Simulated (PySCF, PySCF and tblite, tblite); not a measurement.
# C4H6O3: conformers and averaged spectra, part 2 of 3

PySCF and tblite. Atoms count from 0.

## (8) Shieldings, conformer 3: WP04/pcSseg-1 in cyclohexane

Job settings and geometry (Å):

```
{"job": {"xc": "WP04", "basis": "pcSseg-1", "solvent": "cyclohexane", "kind": "nmr", "pop": false}, "charge": 0, "multiplicity": 1}
C     -2.592461    -0.066429    -0.311603
O     -1.336527     0.490926    -0.642681
C     -0.280299     0.011296     0.016318
C      0.970554     0.443200    -0.189651
C      2.068574    -0.134065     0.572441
O      1.973767    -1.001350     1.410127
O      3.255284     0.410810     0.245202
H     -2.613963    -1.140669    -0.516075
H     -3.325005     0.437118    -0.939239
H     -2.834503     0.104422     0.741253
H     -0.455275    -0.767658     0.753966
H      1.206779     1.211483    -0.905484
H      3.958685     0.001404     0.771978
```

The program printed:

```text
coarse grid: 11328 points
cycle   1  E = -389.3743676505  dE =  1.209e+00  |g| = 1.448e+00  |ddm| = 3.296e+00
cycle   2  E = -388.5350814427  dE =  8.393e-01  |g| = 2.511e+00  |ddm| = 2.890e+00
cycle   3  E = -389.6744585350  dE = -1.139e+00  |g| = 5.174e-01  |ddm| = 2.299e+00
cycle   4  E = -389.7235909302  dE = -4.913e-02  |g| = 1.710e-01  |ddm| = 4.247e-01
cycle   5  E = -389.7280440014  dE = -4.453e-03  |g| = 5.614e-02  |ddm| = 1.197e-01
cycle   6  E = -389.7287611354  dE = -7.171e-04  |g| = 9.807e-03  |ddm| = 4.676e-02
cycle   7  E = -389.7287766526  dE = -1.552e-05  |g| = 4.655e-03  |ddm| = 7.835e-03
cycle   8  E = -389.7287805621  dE = -3.910e-06  |g| = 1.213e-03  |ddm| = 3.199e-03
final grid: 110688 points
cycle   9  E = -389.8328584965  dE = -4.848e-05  |g| = 1.088e-02  |ddm| = 3.106e-02
cycle  10  E = -389.8328095386  dE =  4.896e-05  |g| = 1.959e-02  |ddm| = 1.923e-02
cycle  11  E = -389.8328799825  dE = -7.044e-05  |g| = 3.210e-03  |ddm| = 1.362e-02
cycle  12  E = -389.8328819793  dE = -1.997e-06  |g| = 5.649e-04  |ddm| = 2.239e-03
cycle  13  E = -389.8328820304  dE = -5.103e-08  |g| = 1.999e-04  |ddm| = 4.360e-04
cycle  14  E = -389.8328820381  dE = -7.734e-09  |g| = 4.310e-05  |ddm| = 1.455e-04
cycle  15  E = -389.8328820384  dE = -3.344e-10  |g| = 1.903e-05  |ddm| = 4.557e-05
converged SCF energy = -389.8328820384

GIAO shielding tensors (ppm)
atom      isotropic    diamagn.    paramagn.     s11        s22        s33       span
  0 C      111.927     243.773    -131.846     79.341     86.397    170.043     90.703
  1 O      190.957     398.982    -208.025     59.561    224.343    288.966    229.404
  2 C        0.401     257.580    -257.179    -97.702     14.687     84.218    181.920
  3 C       72.842     255.414    -182.572     -9.175     90.866    136.835    146.010
  4 C        0.126     250.444    -250.319    -98.804     35.047     64.135    162.939
  5 O      -42.543     407.470    -450.013   -243.347   -166.026    281.744    525.091
  6 O      119.675     391.141    -271.466    -16.884    134.756    241.153    258.037
  7 H       28.088      29.042      -0.953     25.158     26.098     33.009      7.851
  8 H       27.991      27.190       0.801     24.605     26.314     33.054      8.450
  9 H       28.088      28.866      -0.778     25.154     26.095     33.014      7.860
 10 H       24.476      34.682     -10.206     21.908     22.347     29.173      7.265
 11 H       26.754      32.821      -6.067     24.174     25.472     30.616      6.442
 12 H       25.748      27.930      -2.181     21.235     22.623     33.387     12.153
```

Wall time 9.6 s (1 thread of AMD EPYC 9R45, shared host); peak memory 0.8 GiB.

This run: HOMO -8.31 eV, LUMO -3.16 eV; dipole 2.79 D.

## (9) Single-point energy, conformer 3: PBE0/def2-SVP in cyclohexane

Changed since step 8:

```diff
@@ -1,2 +1,2 @@
-{"job": {"xc": "WP04", "basis": "pcSseg-1", "solvent": "cyclohexane", "kind": "nmr", "pop": false}, "charge": 0, "multiplicity": 1}
+{"job": {"xc": "PBE0", "basis": "def2-SVP", "solvent": "cyclohexane", "kind": "sp"}, "charge": 0, "multiplicity": 1}
 C     -2.592461    -0.066429    -0.311603
```

The program printed:

```text
coarse grid: 11328 points
cycle   1  E = -380.7463658468  dE =  1.181e+00  |g| = 9.715e-01  |ddm| = 3.851e+00
cycle   2  E = -380.4509351194  dE =  2.954e-01  |g| = 1.577e+00  |ddm| = 2.601e+00
cycle   3  E = -380.9120020335  dE = -4.611e-01  |g| = 2.638e-01  |ddm| = 1.816e+00
cycle   4  E = -380.9249833546  dE = -1.298e-02  |g| = 7.500e-02  |ddm| = 2.806e-01
cycle   5  E = -380.9259868990  dE = -1.004e-03  |g| = 1.771e-02  |ddm| = 6.590e-02
cycle   6  E = -380.9260622255  dE = -7.533e-05  |g| = 3.830e-03  |ddm| = 2.034e-02
cycle   7  E = -380.9260652679  dE = -3.042e-06  |g| = 1.372e-03  |ddm| = 4.323e-03
final grid: 110688 points
cycle   8  E = -380.9966716407  dE = -1.116e-05  |g| = 1.371e-02  |ddm| = 3.224e-02
cycle   9  E = -380.9966101999  dE =  6.144e-05  |g| = 2.261e-02  |ddm| = 3.051e-02
cycle  10  E = -380.9967071860  dE = -9.699e-05  |g| = 2.232e-03  |ddm| = 1.979e-02
cycle  11  E = -380.9967082734  dE = -1.087e-06  |g| = 3.292e-04  |ddm| = 2.062e-03
cycle  12  E = -380.9967082928  dE = -1.942e-08  |g| = 1.154e-04  |ddm| = 3.611e-04
cycle  13  E = -380.9967082952  dE = -2.370e-09  |g| = 4.831e-05  |ddm| = 1.522e-04
cycle  14  E = -380.9967082957  dE = -5.098e-10  |g| = 1.009e-05  |ddm| = 5.431e-05
converged SCF energy = -380.9967082957
```

Run time: 3.8 s. Hardware: 1 thread of AMD EPYC 9R45, shared host; peak memory 0.59 GiB.

Key values: HOMO -6.99 eV, LUMO -0.75 eV; dipole 2.50 D.

## (10) Shieldings, conformer 4: WP04/pcSseg-1 in cyclohexane

Job settings and geometry (Å):

```
{"job": {"xc": "WP04", "basis": "pcSseg-1", "solvent": "cyclohexane", "kind": "nmr", "pop": false}, "charge": 0, "multiplicity": 1}
C      2.495803     0.344105    -0.099644
O      1.463832    -0.563169     0.227665
C      0.211543    -0.120570     0.080337
C     -0.854567    -0.877489     0.368957
C     -2.220732    -0.403699     0.206242
O     -3.210532    -1.048725     0.454570
O     -2.308991     0.862817    -0.262779
H      2.418633     0.672906    -1.140067
H      3.431777    -0.192374     0.042384
H      2.474232     1.218662     0.557316
H      0.082690     0.892019    -0.289474
H     -0.742342    -1.883694     0.737742
H     -3.245734     1.099699    -0.343291
```

The program printed:

```text
coarse grid: 11328 points
cycle   1  E = -389.3720847815  dE =  1.206e+00  |g| = 1.450e+00  |ddm| = 3.301e+00
cycle   2  E = -388.5045457686  dE =  8.675e-01  |g| = 2.530e+00  |ddm| = 2.970e+00
cycle   3  E = -389.6715213827  dE = -1.167e+00  |g| = 5.315e-01  |ddm| = 2.379e+00
cycle   4  E = -389.7237547103  dE = -5.223e-02  |g| = 1.672e-01  |ddm| = 4.530e-01
cycle   5  E = -389.7276633531  dE = -3.909e-03  |g| = 5.941e-02  |ddm| = 1.148e-01
cycle   6  E = -389.7283758046  dE = -7.125e-04  |g| = 1.838e-02  |ddm| = 5.116e-02
cycle   7  E = -389.7284414732  dE = -6.567e-05  |g| = 6.460e-03  |ddm| = 1.676e-02
cycle   8  E = -389.7284505757  dE = -9.103e-06  |g| = 1.418e-03  |ddm| = 5.421e-03
final grid: 110688 points
cycle   9  E = -389.8316063101  dE = -5.100e-05  |g| = 1.087e-02  |ddm| = 2.841e-02
cycle  10  E = -389.8315547731  dE =  5.154e-05  |g| = 1.984e-02  |ddm| = 1.971e-02
cycle  11  E = -389.8316276745  dE = -7.290e-05  |g| = 3.324e-03  |ddm| = 1.423e-02
cycle  12  E = -389.8316297732  dE = -2.099e-06  |g| = 5.454e-04  |ddm| = 2.230e-03
cycle  13  E = -389.8316298154  dE = -4.219e-08  |g| = 2.165e-04  |ddm| = 4.295e-04
cycle  14  E = -389.8316298237  dE = -8.253e-09  |g| = 7.975e-05  |ddm| = 2.063e-04
cycle  15  E = -389.8316298251  dE = -1.401e-09  |g| = 2.341e-05  |ddm| = 7.980e-05
cycle  16  E = -389.8316298252  dE = -1.176e-10  |g| = 6.059e-06  |ddm| = 1.891e-05
converged SCF energy = -389.8316298252

GIAO shielding tensors (ppm)
atom      isotropic    diamagn.    paramagn.     s11        s22        s33       span
  0 C      112.188     244.006    -131.818     79.723     86.783    170.060     90.337
  1 O      193.028     398.033    -205.005     72.024    222.874    284.185    212.161
  2 C        1.268     257.776    -256.508    -94.514     13.863     84.453    178.967
  3 C       70.857     253.319    -182.462     -6.166     88.529    130.208    136.374
  4 C        2.513     247.241    -244.728    -98.839     40.104     66.273    165.112
  5 O      -85.510     400.931    -486.441   -305.379   -203.110    251.959    557.339
  6 O      134.205     396.904    -262.700     -8.410    148.765    262.259    270.669
  7 H       28.147      29.198      -1.052     25.225     26.190     33.025      7.801
  8 H       27.997      27.026       0.971     24.635     26.308     33.046      8.412
  9 H       28.122      28.974      -0.852     25.162     26.118     33.087      7.925
 10 H       24.528      34.345      -9.817     21.823     22.099     29.663      7.840
 11 H       26.799      31.693      -4.894     24.157     25.894     30.344      6.187
 12 H       25.908      28.979      -3.071     21.208     22.684     33.831     12.623
```

Run time: 10 s. Hardware: 1 thread of AMD EPYC 9R45, shared host; peak memory 0.79 GiB.

Key values: HOMO -8.35 eV, LUMO -3.19 eV; dipole 5.24 D.

## (11) Single-point energy, conformer 4: PBE0/def2-SVP in cyclohexane

Changed since step 10:

```diff
@@ -1,2 +1,2 @@
-{"job": {"xc": "WP04", "basis": "pcSseg-1", "solvent": "cyclohexane", "kind": "nmr", "pop": false}, "charge": 0, "multiplicity": 1}
+{"job": {"xc": "PBE0", "basis": "def2-SVP", "solvent": "cyclohexane", "kind": "sp"}, "charge": 0, "multiplicity": 1}
 C      2.495803     0.344105    -0.099644
```

The program printed:

```text
coarse grid: 11328 points
cycle   1  E = -380.7433416096  dE =  1.179e+00  |g| = 9.747e-01  |ddm| = 3.847e+00
cycle   2  E = -380.4208711908  dE =  3.225e-01  |g| = 1.615e+00  |ddm| = 2.648e+00
cycle   3  E = -380.9096363679  dE = -4.888e-01  |g| = 2.790e-01  |ddm| = 1.859e+00
cycle   4  E = -380.9242628482  dE = -1.463e-02  |g| = 7.404e-02  |ddm| = 2.973e-01
cycle   5  E = -380.9251809767  dE = -9.181e-04  |g| = 1.977e-02  |ddm| = 6.461e-02
cycle   6  E = -380.9252660117  dE = -8.503e-05  |g| = 6.761e-03  |ddm| = 2.326e-02
cycle   7  E = -380.9252756400  dE = -9.628e-06  |g| = 2.264e-03  |ddm| = 7.861e-03
final grid: 110688 points
cycle   8  E = -380.9953343478  dE = -7.572e-06  |g| = 1.416e-02  |ddm| = 3.139e-02
cycle   9  E = -380.9952614786  dE =  7.287e-05  |g| = 2.407e-02  |ddm| = 3.117e-02
cycle  10  E = -380.9953722851  dE = -1.108e-04  |g| = 2.034e-03  |ddm| = 2.074e-02
cycle  11  E = -380.9953731668  dE = -8.816e-07  |g| = 3.032e-04  |ddm| = 1.838e-03
cycle  12  E = -380.9953731810  dE = -1.426e-08  |g| = 1.327e-04  |ddm| = 3.607e-04
cycle  13  E = -380.9953731844  dE = -3.433e-09  |g| = 4.639e-05  |ddm| = 1.635e-04
cycle  14  E = -380.9953731849  dE = -4.833e-10  |g| = 9.208e-06  |ddm| = 5.175e-05
converged SCF energy = -380.9953731849
```

Run time: 4 s. Hardware: 1 thread of AMD EPYC 9R45, shared host; peak memory 0.59 GiB.

Key values: HOMO -7.02 eV, LUMO -0.78 eV; dipole 4.94 D.

## (12) Boltzmann average: properties at WP04/pcSseg-1 in cyclohexane

Job settings and geometry (Å):

```
{"job": {"study": "conf", "smiles": "CO/C=C/C(=O)O", "search": {"seed": 1374, "n_embed": 150, "ff_keep": 22, "window": 3.0, "nmax": 10, "temps": [150, 200, 250, 298.15, 400], "t_ref": 298.15, "order": 0.002}, "level": {"nmr": {"xc": "WP04", "basis": "pcSseg-1", "solvent": "cyclohexane"}, "sp": {"xc": "PBE0", "basis": "def2-SVP", "solvent": "cyclohexane"}}, "kind": "conf"}, "charge": 0, "multiplicity": 1}
C     -2.287918    -0.082860     0.534084
O     -1.432847    -1.204088     0.426278
C     -0.137375    -0.983493     0.228006
C      0.510101     0.183741     0.109140
C      1.951099     0.190908    -0.105353
O      2.666086    -0.778693    -0.194251
O      2.436872     1.445186    -0.200214
H     -3.288481    -0.480558     0.691380
H     -2.268038     0.513964    -0.381660
H     -2.003180     0.545692     1.382024
H      0.418028    -1.911589     0.162657
H      0.036088     1.149222     0.161392
H      3.395176     1.413053    -0.342006
```

The program printed:

```text
conformer  sym    E(xTB)   E(DFT)   G(298.15 K)  weight  dipole/D
    1     Cs      0.000    0.000    0.000   0.6564    3.301
    2     Cs      0.526    0.509    0.546   0.2611    2.736
    3     Cs      1.930    2.030    1.372   0.0648    2.503
    4     Cs      2.875    2.837    2.141   0.0177    4.936

mean shielding (ppm) by class
class atoms           150 K      200 K      250 K   298.15 K      400 K
  0 C  0            115.398    115.364    115.283    115.178    114.932
  1 O  1            179.044     179.31    179.699    180.148    181.134
  2 C  2              1.636       1.68      1.693      1.687      1.645
  3 C  3             77.531     77.329     77.104     76.877     76.414
  4 C  4              0.891      0.984      1.045      1.085      1.136
  5 O  5            -49.568    -51.934    -53.609    -54.787    -56.487
  6 O  6            121.961     122.77    123.345    123.749    124.335
  7 H  7,8,9         28.149     28.148     28.145     28.143     28.137
  8 H  10            24.291     24.296     24.303      24.31     24.327
  9 H  11            27.112     27.111     27.105     27.095     27.072
 10 H  12            25.767     25.771     25.773     25.775     25.779
```

Wall time 59 s (1 thread of AMD EPYC 9R45, shared host). This counts the runs that the step sums up.

The search (ETKDG and KDG, MMFF94s, GFN2-xTB) embedded 150 structures, kept 4 distinct ones after the force field and 4 after xTB; 4 were carried on (window 3.0 kcal/mol at the search's own energies). Energies: PBE0/def2-SVP in cyclohexane with D3(BJ).

The conformers at 298 K:

```
no.  group  mirror pair  ΔE xTB  ΔE DFT    ΔG  weight (%)  μ (D)  C0–O1–C2–C3 (°)  C2–C3–C4–O6 (°)  O5–C4–O6–H12 (°)     A, B, C (GHz)
  1     Cs           no    0.00    0.00  0.00        65.6   3.30                0             -180                 0  7.44, 1.32, 1.13
  2     Cs           no    0.53    0.51  0.55        26.1   2.74                0                0                 0  7.49, 1.33, 1.14
  3     Cs           no    1.93    2.03  1.37         6.5   2.50             -180             -180                 0  9.35, 1.16, 1.04
  4     Cs           no    2.88    2.84  2.14         1.8   4.94             -179                0                 0  9.05, 1.19, 1.06
```

Energies in kcal/mol. ΔG holds xTB vibrations and rotation, symmetry numbers and mirror pairs.

Weights (%) by temperature:

```
no.  150 K  200 K  250 K  298 K  400 K
  1   84.8   77.4   71.0   65.6   56.5
  2   14.7   20.4   24.1   26.1   27.8
  3    0.5    1.9    4.1    6.5   11.4
  4    0.0    0.3    0.9    1.8    4.4
```

Other ways of weighting, at the same temperature:

```
                                  scheme    1   2   3   4  mean μ (D)
                         DFT free energy   66  26   6   2        3.13
            DFT energy, symmetry counted   68  29   2   1        3.13
                        DFT energy alone   68  29   2   1        3.13
            xTB energy, symmetry counted   69  28   3   1        3.13
                         xTB free energy   65  25   8   2        3.12
                   lowest conformer only  100   0   0   0        3.30
                           equal weights   25  25  25  25        3.37
conformers found from three starts alone   97   0   0   3        3.34
```

Shifts against references run at the same level (13C TMS 175.4, 1H TMS 31.99 ppm of shielding), by class of atoms, at 298 K:

```
     atoms                                                  environment      no. 1      no. 2      no. 3    average
        C4                                       carboxylic acid carbon      174.8      173.1      175.3      174.3
        C2                                 alkene carbon bearing oxygen      173.9      172.9      175.0      173.7
        C3                β carbon of an enol-ether or enamine type C=C       97.6       99.6      102.6       98.5
        C0                                    methyl carbon bonded to O       60.1       59.7       63.5       60.2
       H10                  hydrogen on an alkene carbon bearing oxygen       7.70       7.67       7.51       7.68
       H12                          hydrogen on an acid hydroxyl oxygen       6.23       6.18       6.24       6.21
       H11  hydrogen on a β carbon of an enol-ether or enamine type C=C       4.89       4.80       5.23       4.89
H7, H8, H9                      hydrogen on a methyl carbon bonded to O       3.84       3.84       3.93       3.85
        O5                                              carbonyl oxygen  -43.7 (σ)  -83.6 (σ)  -42.5 (σ)  -54.8 (σ)
        O6                                         acid hydroxyl oxygen  120.0 (σ)  133.6 (σ)  119.7 (σ)  123.7 (σ)
        O1                                                 ether oxygen  178.8 (σ)  180.0 (σ)  191.0 (σ)  180.1 (σ)
```

Effective distances for nuclear Overhauser effects, ⟨r⁻⁶⟩^(−1/6) over all pairs of two classes (Å): H7···H11 2.63; H10···H11 3.08; H7···H10 3.49; H11···H12 3.52; H10···H12 3.89.

## (13) Shieldings, conformer 1: PW91/def2-SVP

Job settings and geometry (Å):

```
{"job": {"xc": "PW91", "basis": "def2-SVP", "kind": "nmr", "pop": false}, "charge": 0, "multiplicity": 1}
C     -2.287918    -0.082860     0.534084
O     -1.432847    -1.204088     0.426278
C     -0.137375    -0.983493     0.228006
C      0.510101     0.183741     0.109140
C      1.951099     0.190908    -0.105353
O      2.666086    -0.778693    -0.194251
O      2.436872     1.445186    -0.200214
H     -3.288481    -0.480558     0.691380
H     -2.268038     0.513964    -0.381660
H     -2.003180     0.545692     1.382024
H      0.418028    -1.911589     0.162657
H      0.036088     1.149222     0.161392
H      3.395176     1.413053    -0.342006
```

The program printed:

```text
coarse grid: 11328 points
cycle   1  E = -380.9469618205  dE =  1.093e+00  |g| = 1.117e+00  |ddm| = 3.948e+00
cycle   2  E = -379.9252673074  dE =  1.022e+00  |g| = 2.435e+00  |ddm| = 4.275e+00
cycle   3  E = -381.0893581076  dE = -1.164e+00  |g| = 6.876e-01  |ddm| = 3.510e+00
cycle   4  E = -381.1844977161  dE = -9.514e-02  |g| = 1.530e-01  |ddm| = 7.103e-01
cycle   5  E = -381.1876742060  dE = -3.176e-03  |g| = 7.659e-02  |ddm| = 1.870e-01
cycle   6  E = -381.1891408205  dE = -1.467e-03  |g| = 1.866e-02  |ddm| = 9.464e-02
cycle   7  E = -381.1891890193  dE = -4.820e-05  |g| = 1.265e-02  |ddm| = 3.013e-02
cycle   8  E = -381.1892292107  dE = -4.019e-05  |g| = 2.411e-03  |ddm| = 1.424e-02
cycle   9  E = -381.1892305395  dE = -1.329e-06  |g| = 5.865e-04  |ddm| = 3.036e-03
final grid: 110688 points
cycle  10  E = -381.2876219206  dE = -4.096e-05  |g| = 1.457e-02  |ddm| = 5.306e-02
cycle  11  E = -381.2874522252  dE =  1.697e-04  |g| = 3.269e-02  |ddm| = 3.868e-02
cycle  12  E = -381.2876573479  dE = -2.051e-04  |g| = 5.997e-03  |ddm| = 3.132e-02
cycle  13  E = -381.2876655689  dE = -8.221e-06  |g| = 1.048e-03  |ddm| = 6.147e-03
cycle  14  E = -381.2876657716  dE = -2.027e-07  |g| = 3.050e-04  |ddm| = 1.113e-03
cycle  15  E = -381.2876657863  dE = -1.463e-08  |g| = 1.634e-04  |ddm| = 4.468e-04
cycle  16  E = -381.2876657924  dE = -6.105e-09  |g| = 4.534e-05  |ddm| = 2.118e-04
cycle  17  E = -381.2876657929  dE = -4.836e-10  |g| = 9.958e-06  |ddm| = 5.217e-05
converged SCF energy = -381.2876657929

GIAO shielding tensors (ppm)
atom      isotropic    diamagn.    paramagn.     s11        s22        s33       span
  0 C      136.980     245.603    -108.623    108.174    118.548    184.218     76.044
  1 O      196.427     391.547    -195.120     68.099    186.828    334.355    266.256
  2 C       34.835     255.771    -220.936    -59.503     49.346    114.662    174.165
  3 C      101.480     259.623    -158.143     34.290    105.750    164.400    130.110
  4 C       35.424     254.363    -218.939    -51.397     69.244     88.424    139.821
  5 O      -11.226     399.628    -410.854   -202.030   -134.807    303.158    505.189
  6 O      139.905     383.578    -243.673     18.003    148.475    253.238    235.234
  7 H       27.671      27.808      -0.137     24.019     26.506     32.487      8.468
  8 H       28.139      31.489      -3.349     25.383     26.180     32.854      7.471
  9 H       28.140      30.847      -2.707     25.388     26.177     32.855      7.467
 10 H       24.089      32.871      -8.783     21.267     23.329     27.671      6.403
 11 H       26.982      37.001     -10.019     24.132     25.040     31.774      7.642
 12 H       26.810      28.034      -1.224     21.383     25.218     33.830     12.447
```

Run time: 12 s. Hardware: 1 thread of AMD EPYC 9R45, shared host; peak memory 0.58 GiB.

This run: HOMO -5.94 eV, LUMO -1.57 eV; dipole 2.95 D.

## (14) Single-point energy, conformer 1: r2SCAN/def2-SVPD

Changed since step 13:

```diff
@@ -1,2 +1,2 @@
-{"job": {"xc": "PW91", "basis": "def2-SVP", "kind": "nmr", "pop": false}, "charge": 0, "multiplicity": 1}
+{"job": {"xc": "r2SCAN", "basis": "def2-SVPD", "kind": "sp"}, "charge": 0, "multiplicity": 1}
 C     -2.287918    -0.082860     0.534084
```

The program printed:

```text
coarse grid: 51096 points
cycle   1  E = -381.0445452757  dE =  1.042e+00  |g| = 9.939e-01  |ddm| = 6.282e+00
cycle   2  E = -380.3657758117  dE =  6.788e-01  |g| = 2.040e+00  |ddm| = 6.161e+00
cycle   3  E = -381.1861031713  dE = -8.203e-01  |g| = 4.839e-01  |ddm| = 5.620e+00
cycle   4  E = -381.2328459746  dE = -4.674e-02  |g| = 1.173e-01  |ddm| = 6.322e-01
cycle   5  E = -381.2349004711  dE = -2.054e-03  |g| = 4.946e-02  |ddm| = 2.256e-01
cycle   6  E = -381.2355154817  dE = -6.150e-04  |g| = 9.399e-03  |ddm| = 1.005e-01
cycle   7  E = -381.2355311582  dE = -1.568e-05  |g| = 4.868e-03  |ddm| = 2.339e-02
cycle   8  E = -381.2355366311  dE = -5.473e-06  |g| = 1.637e-03  |ddm| = 9.019e-03
final grid: 110688 points
cycle   9  E = -381.2365463991  dE =  3.730e-06  |g| = 5.334e-03  |ddm| = 2.215e-02
cycle  10  E = -381.2365150497  dE =  3.135e-05  |g| = 1.292e-02  |ddm| = 2.381e-02
cycle  11  E = -381.2365523572  dE = -3.731e-05  |g| = 1.068e-03  |ddm| = 1.780e-02
cycle  12  E = -381.2365526053  dE = -2.480e-07  |g| = 2.120e-04  |ddm| = 1.593e-03
cycle  13  E = -381.2365526142  dE = -8.972e-09  |g| = 4.797e-05  |ddm| = 3.139e-04
cycle  14  E = -381.2365526146  dE = -3.655e-10  |g| = 2.520e-05  |ddm| = 9.157e-05
converged SCF energy = -381.2365526146
```

It took 20 s on 1 thread of AMD EPYC 9R45, shared host; peak memory 0.49 GiB.

In short: HOMO -6.46 eV, LUMO -1.75 eV; dipole 3.26 D.

(Continued in part 3 of 3.)
